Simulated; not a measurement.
Consider an atomisation energy of C₂H₇ClSi, SMILES C[SiH](C)Cl (unnamed code through its Python package).

`c2h7clsi.xyz`
```text
11

C    -0.91250    1.19210   -0.15980
Si   -0.41990   -0.53150   -0.14790
C     1.29220   -0.71780    0.42790
Cl   -0.48540   -1.28090   -2.05040
H    -0.31940    1.83470   -0.83950
H    -0.92310    1.68970    0.82980
H    -1.96240    1.33230   -0.53080
H    -1.29290   -1.31450    0.69620
H     2.02680   -0.14730   -0.15080
H     1.43940   -0.34450    1.48780
H     1.62260   -1.76930    0.45810
```

`tae_c2h7clsi.py`:
```python
'''Energy to split C2H7ClSi into its atoms.'''

from collections import Counter

import dft as az


def single_point(molecule, charge=0, unpaired=0):
    calc = (
        molecule.calculation()
        .basis(gaussian='pcseg-2')
        .functional('b3lyp', dispersion='d3bj')
    )
    if charge:
        calc = calc.charge(charge)
    if unpaired:
        calc = calc.spin('collinear', total=unpaired)
    report = calc.run().report
    if report['published_state_doubts']:
        print('  doubts:', report['published_state_doubts'])
    return report['free_energy_ev']

mol = az.Crystal.molecule_from_extxyz('c2h7clsi.xyz')

# unpaired electrons of the ground-state atoms
unpaired = {'C': 2, 'Si': 2, 'Cl': 1, 'H': 1}
counts = Counter(site.symbol for site in mol.cartesian_sites)
atom_energy = {s: single_point(az.Crystal.molecule().atom(s, (0, 0, 0)), 0, unpaired[s]) for s in counts}
whole = single_point(mol, 0, 0)
for s, e in atom_energy.items():
    print(f'{s:2s} x{counts[s]}  {e:14.5f} eV')
print(f'C2H7ClSi: {whole:.5f} eV')
split = sum(counts[s] * e for s, e in atom_energy.items()) - whole
print(f'atomisation energy (no zero-point term): {96.485332 * split:.1f} kJ/mol, {split / sum(counts.values()):.3f} eV an atom')
```

What does it cost to take this molecule apart into atoms?

3957.1 kJ/mol from the electronic energies, without the zero-point term.

What the script printed:

```console
$ python tae_c2h7clsi.py
C  x2     -1030.19959 eV
Si x1     -7874.96054 eV
Cl x1    -12522.06294 eV
H  x7       -13.67026 eV
C2H7ClSi: -22594.12665 eV
atomisation energy (no zero-point term): 3957.1 kJ/mol, 3.728 eV an atom
```

Notes:
- The settings weren't tested for convergence.
- The geometry is a force-field or estimated start, not a minimum of this method, and the basis set is short of its limit. All parts are taken at fixed geometry, without zero-point energy.
- b3lyp holds the VWN-RPA fit, as in Gaussian; the form of ORCA and Turbomole is b3lyp5.
- Wall time of the script: 8.3 s on 1 thread of Arm Neoverse V2 (shared host), peak memory 0.46 GiB.

(Lines on the test bed's own set-up are left out of the output.)
